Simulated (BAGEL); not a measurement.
# triplet CH5BClN: ROHF/6-31G(d) (density fitting with qzvpp-jkfit, spherical functions)

Wanted: the energy of triplet CH5BClN. 

The results are computed with BAGEL 1.2.2.

## Step 1: The molecule

The species is CH5BClN (9 atoms), typed as a triplet with charge 0. SMILES of the parent species: `NCBCl`. The coordinates come from a PBE0-D4/def2-TZVP relaxation. That shape belongs to the parent species and isn't relaxed for this state.

Bond lengths: N1–C2 1.444 Å, C2–B3 1.549 Å, B3–Cl4 1.749 Å, N1–H5 1.011 Å, N1–H6 1.010 Å, C2–H7 1.112 Å, C2–H8 1.100 Å, B3–H9 1.193 Å. Some angles: N1–C2–B3 117.7°, C2–B3–Cl4 121.6°, N1–C2–H7 114.9°, N1–C2–H8 110.4°, B3–C2–H7 102.2°, B3–C2–H8 106.9°, C2–N1–H5 111.5°, C2–N1–H6 112.1°, C2–B3–H9 121.4°, Cl4–B3–H9 116.9°.

## Step 2: The energy at ROHF/6-31G(d) (density fitting with qzvpp-jkfit, spherical functions)

File input.json:

```json
{ "bagel" : [

{
  "title" : "molecule",
  "basis" : "6-31gs.json",
  "df_basis" : "qzvpp-jkfit",
  "angstrom" : true,
  "geometry" : [
    { "atom" : "N", "xyz" : [      -0.982500,       0.902000,       0.103600 ] },
    { "atom" : "C", "xyz" : [       0.104400,       0.053300,       0.532000 ] },
    { "atom" : "B", "xyz" : [       0.577300,      -1.055600,      -0.440200 ] },
    { "atom" : "Cl", "xyz" : [       0.054200,      -1.097200,      -2.108100 ] },
    { "atom" : "H", "xyz" : [      -0.910300,       1.129300,      -0.878900 ] },
    { "atom" : "H", "xyz" : [      -1.020500,       1.764600,       0.627600 ] },
    { "atom" : "H", "xyz" : [       1.053500,       0.586400,       0.761400 ] },
    { "atom" : "H", "xyz" : [      -0.145900,      -0.439400,       1.483000 ] },
    { "atom" : "H", "xyz" : [       1.358200,      -1.889700,      -0.097600 ] }
  ]
},

{ "title" : "rohf", "nopen" : 2 },

{ "title" : "print", "file" : "orbitals.molden", "orbitals" : true }

]}
```

The basis set 6-31G* is read from a file made from the Basis Set Exchange's data (not shown).

Started as:

```sh
$ BAGEL_NUM_THREADS=1 BAGEL input.json > input.out
```

The program printed:

```text
* using 1 threads per process

  ===============================================================
  ===============================================================

  *** Geometry ***

  { "atom" : "N", "xyz" : [     -1.856656,      1.704533,      0.195776 ] },
  { "atom" : "C", "xyz" : [      0.197287,      0.100722,      1.005334 ] },
  { "atom" : "B", "xyz" : [      1.090939,     -1.994795,     -0.831857 ] },
  { "atom" : "Cl", "xyz" : [      0.102423,     -2.073408,     -3.983732 ] },
  { "atom" : "H", "xyz" : [     -1.720218,      2.134068,     -1.660880 ] },
  { "atom" : "H", "xyz" : [     -1.928466,      3.334611,      1.185992 ] },
  { "atom" : "H", "xyz" : [      1.990826,      1.108135,      1.438837 ] },
  { "atom" : "H", "xyz" : [     -0.275711,     -0.830346,      2.802464 ] },
  { "atom" : "H", "xyz" : [      2.566626,     -3.571015,     -0.184437 ] },

  Number of auxiliary basis functions:      445

  Since a DF basis is specified, we compute 2- and 3-index integrals:
    o Being stored without compression. Storage requirement is 0.017 GB

  Number of basis functions:       70
  Number of electrons      :       40

    * METHOD: MOLECULE                             0.20

  *** Open-shell HF ***

  === Nuclear Repulsion ===
   141.9765776086

      * DIIS with orbital gradients will be used.

  === ROHF iteration (6-31gs.json) ===
      0       -579.07203661          0.03151741           0.08
      1       -579.15953561          0.01568256           0.08
      2       -579.17404870          0.01006741           0.08
      3       -579.18322151          0.00135117           0.08
      4       -579.18378705          0.00068922           0.08
      5       -579.18405929          0.00049414           0.08
      6       -579.18445305          0.00035662           0.08
      7       -579.18470056          0.00019039           0.08
      8       -579.18479966          0.00011620           0.08
      9       -579.18483852          0.00005300           0.08
     10       -579.18485098          0.00003042           0.08
     11       -579.18485836          0.00001908           0.08
     12       -579.18485698          0.00000674           0.08
     13       -579.18485756          0.00000435           0.08
     14       -579.18485799          0.00000276           0.08
     15       -579.18485795          0.00000271           0.08
     16       -579.18485803          0.00000291           0.08
     17       -579.18485781          0.00000213           0.08
     18       -579.18485784          0.00000195           0.08
     19       -579.18485776          0.00000106           0.08
     20       -579.18485784          0.00000062           0.08
     21       -579.18485791          0.00000040           0.08
     22       -579.18485791          0.00000019           0.08
     23       -579.18485793          0.00000014           0.08
     24       -579.18485793          0.00000010           0.08
     25       -579.18485794          0.00000011           0.08
     26       -579.18485794          0.00000011           0.08
     27       -579.18485794          0.00000011           0.08
     28       -579.18485794          0.00000010           0.08
     29       -579.18485794          0.00000011           0.08
     30       -579.18485794          0.00000010           0.08
     31       -579.18485794          0.00000009           0.08
     32       -579.18485794          0.00000007           0.08
     33       -579.18485793          0.00000003           0.08
     34       -579.18485794          0.00000002           0.08
     35       -579.18485794          0.00000001           0.08
    * SCF iteration converged.

    * S^2 (ROHF) is 2.0000

    * Permanent dipole moment:
           (    0.152342,    -1.859636,    -1.277117) a.u.

    * METHOD: ROHF                                 3.02

    * METHOD: PRINT                                0.01

  ===============================================================
```

It took 3.6 s on 1 thread of Arm Neoverse V1, shared host; peak memory 0.093 GiB.

## Step 3: What came out

Level: ROHF/6-31G* (density fitting with qzvpp-jkfit, spherical functions).

| quantity | value |
| --- | --- |
| total energy | -579.18486 Eh |
| dipole moment | 5.75 D |
| ⟨S²⟩ | 2.000 |
